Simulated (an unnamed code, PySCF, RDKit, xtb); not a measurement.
# Solving KBNCl, step by step, part 2 of 2

Task: start from the formula KBNCl, draw up candidate structures, narrow them down in stages, and characterise the one that lies lowest at 298.15 K.

xtb, the unnamed code and PySCF; isolated molecules. Earlier steps stand in the parts before.

## 13. Electronic excitations (TD-CAM-B3LYP/def2-SVPD)

An in-house driver calls PySCF's response routines at TD-CAM-B3LYP/def2-SVPD; it has no typed input.

Standard output:

```text
coarse grid: 6184 points
cycle   1  E = -1139.2899913424  dE =  2.740e-01  |g| = 8.273e-01  |ddm| = 2.612e+00
cycle   2  E = -1138.7738190682  dE =  5.162e-01  |g| = 1.612e+00  |ddm| = 2.634e+00
cycle   3  E = -1139.4675539377  dE = -6.937e-01  |g| = 6.347e-02  |ddm| = 1.650e+00
cycle   4  E = -1139.4690009555  dE = -1.447e-03  |g| = 2.936e-02  |ddm| = 1.740e-01
cycle   5  E = -1139.4692449300  dE = -2.440e-04  |g| = 6.380e-03  |ddm| = 4.908e-02
cycle   6  E = -1139.4692628111  dE = -1.788e-05  |g| = 1.506e-03  |ddm| = 1.878e-02
cycle   7  E = -1139.4692637824  dE = -9.713e-07  |g| = 5.676e-04  |ddm| = 5.459e-03
final grid: 46624 points
cycle   8  E = -1139.5169381407  dE = -9.672e-06  |g| = 1.258e-03  |ddm| = 3.360e-02
cycle   9  E = -1139.5169381577  dE = -1.701e-08  |g| = 1.245e-03  |ddm| = 5.036e-03
cycle  10  E = -1139.5169384990  dE = -3.413e-07  |g| = 4.595e-04  |ddm| = 1.570e-03
cycle  11  E = -1139.5169385425  dE = -4.352e-08  |g| = 1.003e-04  |ddm| = 5.888e-04
cycle  12  E = -1139.5169385456  dE = -3.114e-09  |g| = 1.986e-05  |ddm| = 2.034e-04
cycle  13  E = -1139.5169385458  dE = -1.328e-10  |g| = 4.578e-06  |ddm| = 4.291e-05
converged SCF energy = -1139.5169385458

Static polarisability (au): isotropic 52.307, principal 40.795 40.795 75.332

Singlet excitations
state   eV       nm        f      main configurations
  1   3.8615    321.1   0.01118   H->L 0.88
  2   3.8615    321.1   0.01117   H-1->L 0.88
  3   5.1533    240.6   0.00000   H->L+1 0.41, H-1->L+2 0.41
  4   5.1570    240.4   0.00000   H-1->L+1 0.41, H->L+2 0.41
  5   5.1751    239.6   0.02778   H->L+3 0.73
  6   5.1751    239.6   0.02778   H-1->L+3 0.73
  7   5.1900    238.9   0.00000   H->L+1 0.41, H-1->L+2 0.41
  8   5.2437    236.4   0.02747   H-1->L+1 0.41, H->L+2 0.41

Triplet excitations (Tamm-Dancoff, eV): 3.8165 3.8165 5.0208
```

The roots found:

| excited state | energy (eV) | strength |
| --- | --- | --- |
| 1 | 3.861 | 0.0112 |
| 2 | 3.861 | 0.0112 |
| 3 | 5.153 | 0.0000 |
| 4 | 5.157 | 0.0000 |
| 5 | 5.175 | 0.0278 |
| 6 | 5.175 | 0.0278 |
| 7 | 5.190 | 0.0000 |
| 8 | 5.244 | 0.0275 |

## 14. NMR shieldings (GIAO PBE0/pcSseg-1)

An in-house driver calls PySCF's response routines at GIAO PBE0/pcSseg-1; it has no typed input.

Standard output:

```text
coarse grid: 6184 points
cycle   1  E = -1139.1131790661  dE =  2.722e-01  |g| = 8.012e-01  |ddm| = 1.987e+00
cycle   2  E = -1137.9585568178  dE =  1.155e+00  |g| = 2.072e+00  |ddm| = 2.361e+00
cycle   3  E = -1139.2719698721  dE = -1.313e+00  |g| = 1.157e-01  |ddm| = 2.010e+00
cycle   4  E = -1139.2752123460  dE = -3.242e-03  |g| = 5.796e-02  |ddm| = 1.576e-01
cycle   5  E = -1139.2759895503  dE = -7.772e-04  |g| = 7.052e-03  |ddm| = 5.920e-02
cycle   6  E = -1139.2760007795  dE = -1.123e-05  |g| = 1.373e-03  |ddm| = 6.972e-03
cycle   7  E = -1139.2760012121  dE = -4.326e-07  |g| = 3.742e-04  |ddm| = 1.303e-03
final grid: 46624 points
cycle   8  E = -1139.2805597277  dE = -1.735e-05  |g| = 3.789e-03  |ddm| = 1.339e-02
cycle   9  E = -1139.2805585214  dE =  1.206e-06  |g| = 3.967e-03  |ddm| = 5.828e-03
cycle  10  E = -1139.2805610862  dE = -2.565e-06  |g| = 2.015e-03  |ddm| = 3.737e-03
cycle  11  E = -1139.2805620012  dE = -9.150e-07  |g| = 2.709e-04  |ddm| = 1.415e-03
cycle  12  E = -1139.2805620207  dE = -1.957e-08  |g| = 5.856e-05  |ddm| = 2.249e-04
cycle  13  E = -1139.2805620216  dE = -8.649e-10  |g| = 1.328e-05  |ddm| = 5.901e-05
converged SCF energy = -1139.2805620216

GIAO shielding tensors (ppm)
atom      isotropic    diamagn.    paramagn.     s11        s22        s33       span
  0 B       93.627     206.130    -112.503     25.782     25.782    229.315    203.533
  1 Cl    1015.319    1148.473    -133.154    946.393    946.394   1153.171    206.778
  2 K     1244.135    1326.259     -82.124   1200.958   1200.958   1330.491    129.533
  3 N       80.038     324.109    -244.070    -55.008    -55.008    350.132    405.140
```

Isotropic shieldings (absolute, not shifts):

| atoms | shielding (ppm) |
| --- | --- |
| B1 | 93.6 |
| Cl2 | 1015.3 |
| K3 | 1244.1 |
| N4 | 80.0 |

## 15. The cation at the same geometry (PBE0/def2-TZVPD)

Contents of input.yaml:

```yaml
crystal:
  periodic: [false, false, false]
  atoms:
    - symbol: B
      position_ang: [0.000000, 0.000000, -0.791850]
    - symbol: Cl
      position_ang: [0.000000, 0.000000, -2.528231]
    - symbol: K
      position_ang: [0.000000, 0.000000, 2.845913]
    - symbol: "N"
      position_ang: [0.000000, 0.000000, 0.474168]
basis:
  gaussian: {orbitals: def2-TZVPD}
total_charge: 1
hamiltonian: {xc: pbe0}
magnetization: {spin_polarized: true, initial_magnetization: 1}
```

Started as:

```bash
$ dft run input.yaml --threads 1 --pin off --max-ram 2610MiB --events-out events.jsonl --progress --plain --runs-dir runs
```

Standard output:

```text
Warning: RAYON_NUM_THREADS=1 ignored (pool sized by the plan → 1); use --threads N
[... 2 set-up lines as earlier in the session ...]
  parameter a = 0.25
  parameter kappa = 0.804
  parameter beta = 0.06672455060314922
  exchange = (1 - a)*pbe_x(kappa = kappa, mu = beta*pi^2/3) + a*exact_x
  correlation = pbe_c(beta = beta)
1027 factors; their error is unknown
mean field evaluation 1: about -30971.2549 eV, gradient 7.3e1 eV
mean field evaluation 2: about -30803.3113 eV, gradient 1.4e2 eV
mean field evaluation 4: about -30995.1836 eV, gradient 2.0e1 eV
mean field evaluation 8: about -30997.3119 eV, gradient 3.3e-1 eV
mean field evaluation 16: about -30997.4331 eV, gradient 8.3e-4 eV
mean field -30997.43306296 eV, -1139.1346542492 hartree, gradient 5.4e-5 eV, S^2 0.754221; 0 other end points of the search recorded, 0 dependent functions left out
reference -30997.43311005 eV, -1139.1346559797 hartree; 24, 23 occupied and 132, 133 virtual orbitals, 1027 factors
Total energy: -30997.43311005 eV, -1139.1346559797 hartree
```

Run time: 11 s. Hardware: 1 thread of Intel Xeon Platinum 8259CL at 2.50GHz (Skylake/Cascade Lake), shared host; peak memory 0.42 GiB.

Difference from the parent: 7.58 eV.

## 16. The anion at the same geometry (PBE0/def2-TZVPD)

input.yaml, as its differences from that of step 15:

```diff
@@ -12,5 +12,11 @@
 basis:
-  gaussian: {orbitals: def2-TZVPD}
-total_charge: 1
-hamiltonian: {xc: pbe0}
-magnetization: {spin_polarized: true, initial_magnetization: 1}
+  gaussian:
+    orbitals: def2-TZVPD
+hamiltonian:
+  xc: {name: PBE0}
+scf:
+  lower_state_search: off
+total_charge: -1
+magnetization:
+  spin_polarized: true
+  initial_magnetization: 1
```

Started as:

```bash
$ dft run input.yaml --threads 1 --pin off --max-ram 2610MiB --events-out events.jsonl --progress --plain --runs-dir runs
```

Standard output, shortened:

```text
Warning: RAYON_NUM_THREADS=1 ignored (pool sized by the plan → 1); use --threads N
[... 2 set-up lines as earlier in the session ...]
[...]
1027 factors; their error is unknown
[...]
mean field -31005.51819985 eV, -1139.4317775494 hartree, gradient 4.3e-6 eV, S^2 0.750035; 0 other end points of the search recorded, 0 dependent functions left out
reference -31005.51823969 eV, -1139.4317790136 hartree; 25, 24 occupied and 131, 132 virtual orbitals, 1027 factors
Total energy: -31005.51823969 eV, -1139.4317790136 hartree
Checks for a lower state left out: stability, starts, cluster_reference, orbital_swaps, neighbouring_geometries, increment
```

It took 6.6 s on 1 thread of Intel Xeon Platinum 8259CL at 2.50GHz (Skylake/Cascade Lake), shared host.

Parent less the species with the added electron: 0.51 eV.

## 17. The triplet at the same geometry (PBE0/def2-TZVPD)

Contents of input.yaml:

```yaml
crystal:
  periodic: [false, false, false]
  atoms:
    - {symbol: B, position_ang: [0.000000, 0.000000, -0.791850]}
    - {symbol: Cl, position_ang: [0.000000, 0.000000, -2.528231]}
    - {symbol: K, position_ang: [0.000000, 0.000000, 2.845913]}
    - {symbol: N, position_ang: [0.000000, 0.000000, 0.474168]}
basis:
  gaussian:
    orbitals: def2-TZVPD
magnetization:
  spin_polarized: true
  initial_magnetization: 2
hamiltonian:
  xc: pbe0
```

Started as:

```bash
$ dft run input.yaml --threads 1 --pin off --max-ram 2610MiB --events-out events.jsonl --progress --plain --runs-dir runs
```

Standard output, shortened:

```text
Warning: RAYON_NUM_THREADS=1 ignored (pool sized by the plan → 1); use --threads N
[... 7 set-up lines as earlier in the session ...]
1027 factors; their error is unknown
mean field evaluation 1: about -30980.3291 eV, gradient 6.1e1 eV
mean field evaluation 2: about -30813.6735 eV, gradient 1.2e2 eV
mean field evaluation 4: about -30999.2966 eV, gradient 1.7e1 eV
mean field evaluation 8: about -31000.9172 eV, gradient 6.2e-1 eV
mean field evaluation 16: about -31001.0397 eV, gradient 7.7e-4 eV
mean field evaluation 32: about -31000.0526 eV, gradient 8.9e-1 eV
mean field evaluation 64: about -31000.0204 eV, gradient 7.2e0 eV
mean field -31001.03974399 eV, -1139.2671973322 hartree, gradient 1.4e-5 eV, S^2 2.003198; 7 other end points of the search recorded, 0 dependent functions left out
reference -31001.03978348 eV, -1139.2671987834 hartree; 25, 23 occupied and 131, 133 virtual orbitals, 1027 factors
Total energy: -31001.03978348 eV, -1139.2671987834 hartree
```

Run time: 57 s. Hardware: 1 thread of Intel Xeon Platinum 8259CL at 2.50GHz (Skylake/Cascade Lake), shared host; peak memory 0.56 GiB.

It lies 3.97 eV above the singlet.

## 18. Stability of the closed-shell solution (PBE0/def2-SVP)

Contents of start.xyz:

```xyz
4

B      0.000000     0.000000    -0.791850
Cl     0.000000     0.000000    -2.528231
K      0.000000     0.000000     2.845913
N      0.000000     0.000000     0.474168
```

Contents of job.py:

```python
# BClKN
from pyscf import gto, dft

mol = gto.Mole()
mol.atom = 'start.xyz'
mol.charge = 0
mol.basis = 'def2-svp'
mol.max_memory = 1860
mol.spin = 0
mol.verbose = 3
mol.build()

ks = dft.RKS(mol, xc='pbe0')
ks = ks.density_fit(auxbasis='def2-universal-jkfit')
ks.max_cycle = 100
ks.grids.level = 3
ks.kernel()
if not ks.converged:
    ks = ks.newton().run(ks.mo_coeff, ks.mo_occ)

energy = ks.e_tot
print('Final energy', energy)
mo_i, mo_e, stable_i, stable_e = ks.stability(internal=True, external=True, return_status=True)
print('stable: internal', stable_i, 'external', stable_e)
```

Started as:

```bash
$ OMP_NUM_THREADS=1 python job.py
```

Standard output:

```text
converged SCF energy = -1139.08528873039
Final energy -1139.0852887303888
<class 'pyscf.df.df_jk.DFRKS'> wavefunction is stable in the internal stability analysis
<class 'pyscf.df.df_jk.DFRKS'> wavefunction is stable in the real -> complex stability analysis
<class 'pyscf.df.df_jk.DFRKS'> wavefunction is stable in the RHF/RKS -> UHF/UKS stability analysis
stable: internal True external True
```

## 19. Summary of results

This closing draws on all 2 parts.

| quantity | value |
| --- | --- |
| lowest structure found | [Cl][B][N][K] ‡, singlet, C∞v |
| funnel | 6 starts, 3 minima at GFN2-xTB, 5 screening runs, 3 relaxed, 1 ranked |
| harmonic wavenumbers, lowest and highest (B3LYP/6-31G*) | 34 and 1920 cm⁻¹ |
| rotational constants, same geometry | 0.03069 cm⁻¹ |
| dipole moment (PBE0/def2-TZVPD) | 9.76 D |
| HOMO energy (PBE0/def2-TZVPD) | -5.48 eV |
| LUMO energy (PBE0/def2-TZVPD) | -1.15 eV |
| HOMO–LUMO gap (PBE0/def2-TZVPD) | 4.34 eV |
| lowest excitation (TD-CAM-B3LYP/def2-SVPD) | 3.86 eV (f = 0.011) |
| lowest triplet excitation, same level, Tamm-Dancoff | 3.82 eV |
| vertical ionisation energy | 7.58 eV |
| vertical electron affinity | 0.51 eV |
| vertical triplet less singlet | +3.97 eV |

The search ends on `[Cl][B][N][K]` ‡. Only this structure reached the final ranking, so no rival was compared at the last level. The search is not exhaustive (a finite list of starts, one conformer a finalist), so a lower isomer can't be ruled out. Bonds to the alkali or alkaline-earth atom are largely ionic, and its place along soft bends is ill-defined.

‡ marks the bonded skeleton alone, with all bonds drawn single: no Lewis structure was assigned that passes a check against the bond lengths.
